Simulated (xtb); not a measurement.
# GFN1-xTB run of AlB2NH6 (SMILES B[BH][AlH][NH2])

Aim: the vertical ionisation energy of AlB2NH6 at GFN1-xTB, from 2 runs. 

Program for the calculation: xtb 6.7.1.

## (1) The structure to begin with

The species is AlB2NH6 (10 atoms), meant as a singlet with charge 0. SMILES: `B[BH][AlH][NH2]`. The shape comes from GFN2-xTB, which is rough for such elements, and wasn't checked as a minimum. This is one conformer, not always the lowest.

Bond lengths: B1–B2 1.542 Å, B2–Al3 2.167 Å, Al3–N4 1.786 Å, B1–H5 1.185 Å, B1–H6 1.189 Å, B2–H7 1.165 Å, Al3–H8 1.563 Å, N4–H9 1.014 Å, N4–H10 1.013 Å. Some angles: B1–B2–Al3 73.1°, B2–Al3–N4 117.9°, B1–B2–H7 161.5°, Al3–B2–H7 125.1°, B2–B1–H5 122.6°, B2–B1–H6 123.4°, B2–Al3–H8 128.0°, N4–Al3–H8 111.2°, Al3–N4–H9 123.6°, Al3–N4–H10 129.7°.

## (2) The charge distribution at GFN1-xTB

detailed.inp reads:

```
$cube
   step=0.5
$write
   density=true
$end
```

mol.coord reads:

```
$coord
     -0.740961613466      1.412702558986     -2.810173925408  b
      0.514270067556     -1.214375802207     -2.914203348569  b
     -0.889286216988     -0.716980988944      0.901512745014  al
      1.357069021878     -0.079633058892      3.339486212916  n
     -2.881775648271      1.750472206502     -3.377110660057  h
      0.267736397337      3.232659995091     -1.962934114694  h
      1.670007668116     -2.950448295639     -3.621527837017  h
     -3.452038300899     -1.653661537138      2.031814631936  h
      1.281933511162     -0.871107051669      5.082153850524  h
      2.873045113575      1.090371973909      3.331001342617  h
$end
```

On the command line:

```bash
$ xtb mol.coord --input detailed.inp --sp --gfn 1 -P 1 | tee xtb.out
```

Log:

```text
* xtb version 6.7.1
[...]
          :  # basis functions                  34          :
[...]
          :  # electrons                        20          :
[...]
          :  Hamiltonian                  GFN1-xTB          :
[...]
          :  net charge                          0          :
          :  unpaired electrons                  0          :
[...]
   *** convergence criteria satisfied after 10 iterations ***
[...]
         ::                     SUMMARY                     ::
         :::::::::::::::::::::::::::::::::::::::::::::::::::::
         :: total energy             -10.469481061967 Eh    ::
         :: gradient norm              0.031790547540 Eh/a0 ::
         :: HOMO-LUMO gap              2.354289202257 eV    ::
         ::.................................................::
         :: SCC energy               -10.591442414967 Eh    ::
         :: -> electrostatic           0.029649370053 Eh    ::
         :: repulsion energy           0.124667366193 Eh    ::
         :: dispersion energy         -0.002706013193 Eh    ::
         :: halogen bond corr.         0.000000000000 Eh    ::
         :: add. restraining           0.000000000000 Eh    ::
         :: total charge              -0.000000000000 e     ::
         :::::::::::::::::::::::::::::::::::::::::::::::::::::
[...]
        10        2.0000           -0.3790820             -10.3153 (HOMO)
        11                         -0.2925635              -7.9611 (LUMO)
[...]
     #   Z sym  total        # sym  WBO       # sym  WBO       # sym  WBO
 ---------------------------------------------------------------------------
     1   5 b    3.635 --     2 b    1.389     5 h    0.850     6 h    0.830
                             3 al   0.449
     2   5 b    3.146 --     1 b    1.389     7 h    0.910     3 al   0.594
     3  13 al   3.247 --     4 n    1.119     8 h    0.826     2 b    0.594
                             1 b    0.449
     4   7 n    3.076 --     3 al   1.119    10 h    0.914     9 h    0.912
     5   1 h    0.995 --     1 b    0.850
     6   1 h    0.996 --     1 b    0.830
     7   1 h    0.993 --     2 b    0.910
     8   1 h    0.979 --     3 al   0.826
     9   1 h    0.959 --     4 n    0.912
    10   1 h    0.959 --     4 n    0.914
 ---------------------------------------------------------------------------
[...]
          | TOTAL ENERGY              -10.469481061967 Eh   |
          | GRADIENT NORM               0.031790547540 Eh/α |
          | HOMO-LUMO GAP               2.354289202257 eV   |
           -------------------------------------------------
[...]
```

Standard error:

```text
normal termination of xtb
```

Run time: 0.32 s. Hardware: 1 thread of Intel Xeon 6975P-C (Granite Rapids), shared host.

Atomic charges (e):

```tsv
atom	Mulliken
B1	-0.038
B2	+0.130
Al3	+0.341
N4	-0.591
H5	-0.033
H6	-0.023
H7	-0.040
H8	-0.149
H9	+0.204
H10	+0.199
```

## (3) The doublet cation at the same level

input.inp reads:

```
$cube
   step=0.4
$write
   density=true
   spin density=true
$end
```

struc.tmol reads:

```
$coord
     -0.740961613466      1.412702558986     -2.810173925408  b
      0.514270067556     -1.214375802207     -2.914203348569  b
     -0.889286216988     -0.716980988944      0.901512745014  al
      1.357069021878     -0.079633058892      3.339486212916  n
     -2.881775648271      1.750472206502     -3.377110660057  h
      0.267736397337      3.232659995091     -1.962934114694  h
      1.670007668116     -2.950448295639     -3.621527837017  h
     -3.452038300899     -1.653661537138      2.031814631936  h
      1.281933511162     -0.871107051669      5.082153850524  h
      2.873045113575      1.090371973909      3.331001342617  h
$end
```

On the command line:

```bash
$ xtb struc.tmol -c 1 -u 1 --input input.inp --gfn1 > struc.out 2> xtb.err
```

Log (excerpt; [...] marks lines left out):

```text
* xtb version 6.7.1
[...]
[WARNING] Please study the warnings concerning your input carefully
-1- prog_main_parseArguments: The use of '--gfn1' is discouraged, please use '--gfn 1' next time
########################################################################
[...]
          :  # basis functions                  34          :
[...]
          :  # electrons                        19          :
[...]
          :  Hamiltonian                  GFN1-xTB          :
[...]
          :  net charge                          1          :
          :  unpaired electrons                  1          :
[...]
   *** convergence criteria satisfied after 13 iterations ***
[...]
         ::                     SUMMARY                     ::
         :::::::::::::::::::::::::::::::::::::::::::::::::::::
         :: total energy              -9.981317666049 Eh    ::
         :: gradient norm              0.029251600527 Eh/a0 ::
         :: HOMO-LUMO gap              2.500942699149 eV    ::
         ::.................................................::
         :: SCC energy               -10.103279019048 Eh    ::
         :: -> electrostatic           0.112369478697 Eh    ::
         :: repulsion energy           0.124667366193 Eh    ::
         :: dispersion energy         -0.002706013193 Eh    ::
         :: halogen bond corr.         0.000000000000 Eh    ::
         :: add. restraining           0.000000000000 Eh    ::
         :: total charge               1.000000000000 e     ::
         :::::::::::::::::::::::::::::::::::::::::::::::::::::
[...]
        10        1.0002           -0.5956991             -16.2098 (HOMO)
        11                         -0.5037911             -13.7089 (LUMO)
[...]
          | TOTAL ENERGY               -9.981317666049 Eh   |
          | GRADIENT NORM               0.029251600527 Eh/α |
          | HOMO-LUMO GAP               2.500942699149 eV   |
           -------------------------------------------------
[...]
```

Standard error:

```text
normal termination of xtb
```

It took 0.63 s on 1 thread of Intel Xeon 6975P-C (Granite Rapids), shared host.

Atomic charges (e):

```tsv
atom	Mulliken
B1	+0.111
B2	+0.265
Al3	+0.503
N4	-0.469
H5	+0.023
H6	+0.023
H7	+0.029
H8	-0.007
H9	+0.267
H10	+0.255
```

## (4) Outcome

At GFN1-xTB:

| quantity | value |
| --- | --- |
| singlet AlB2NH6: total energy | -10.46948 Eh |
| singlet AlB2NH6: dipole moment | 1.75 D |
| singlet AlB2NH6: HOMO energy | -10.32 eV |
| singlet AlB2NH6: LUMO energy | -7.96 eV |
| singlet AlB2NH6: HOMO–LUMO gap | 2.35 eV |
| singlet AlB2NH6: dispersion energy | -7.10 kJ/mol |
| doublet cation: total energy | -9.98132 Eh |
| doublet cation: HOMO energy (partly filled) | -16.21 eV |
| doublet cation: LUMO energy | -13.71 eV |
| doublet cation: dispersion energy | -7.10 kJ/mol |
| vertical ionisation energy (to the doublet cation) | 13.284 eV |

Removing an electron at fixed nuclei costs 13.28 eV (306 kcal/mol). No empirical shift is applied, and without it xTB methods put this difference several eV too high. Mulliken charges (singlet AlB2NH6) run from -0.59 on N4 to +0.34 on Al3.
